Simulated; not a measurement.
# SrFe2As2: the cost of one run

Computed with an electronic-structure code (DFT PBE, scalar-relativistic, plane waves, PAW, unless a step's input says otherwise).

**1. Starting point**

It takes space group Fmmm (No. 69, orthorhombic). Conventional cell: a = 5.518 Å, b = 5.578 Å, c = 12.296 Å, α = 90.00°, β = 90.00°, γ = 90.00°. Sr (site symmetry mmm) is surrounded by 8 As at 3.24 to 3.27 Å and 8 Fe at 3.65 Å. Around Fe (site symmetry 222) lie 4 As at 2.39 Å. As (site symmetry mm2) is surrounded by 4 Fe at 2.39 Å and 4 Sr at 3.24 to 3.27 Å.

Coordinates:

```
CELL_PARAMETERS angstrom
0.00000 2.78915 6.14825
2.75875 0.00000 6.14825
2.75875 2.78915 0.00000
ATOMIC_POSITIONS crystal
Sr 0.00000 0.00000 0.00000
Fe 0.75000 0.75000 0.75000
Fe 0.25000 0.25000 0.25000
As 0.36120 0.36120 0.63880
As 0.63880 0.63880 0.36120
```

Source of the structure: the Crystallography Open Database.

(A quick probe on a coarse mesh, which set the mesh and smearing, is not shown.)

**3. Rough relaxation on the coarse mesh**

input.yaml reads:

```yaml
crystal:
  lattice:
    - [0.0, 2.78915, 6.14825]
    - [2.75875, 0.0, 6.14825]
    - [2.75875, 2.78915, 0.0]
  atoms:
    - { symbol: Sr, position: [0.0, 0.0, 0.0] }
    - { symbol: Fe, position: [0.75, 0.75, 0.75], spin: 0.8 }
    - { symbol: Fe, position: [0.25, 0.25, 0.25], spin: 0.8 }
    - { symbol: As, position: [0.3612, 0.3612, 0.6388] }
    - { symbol: As, position: [0.6388, 0.6388, 0.3612] }
basis:
  ecutwfc: 420
kpoints:
  mp_grid: { grid: [6, 6, 6] }
hamiltonian:
  xc: pbe
scf:
  occupations: { method: gaussian, width: 0.1 }
output:
  forces: true
  stress: true
  eigenvalues: true
  populations: true
magnetization:
  spin_polarized: true
relax:
  adjacent_minimum: "off"
  f_tol: 0.05
  max_steps: 80
  cell: { stress_tol: 0.5 }
```

Run with:

```sh
$ dft run input.yaml --threads 1 --pin off --max-ram 2560MiB --backend cpu --events-out ev --progress --plain --runs-dir out
```

**Question.** How long does this run take on 1 thread of AMD EPYC 9R45 (Zen 5), shared host, and how much memory does it need?

About 67 s, with a peak of 0.69 GiB.
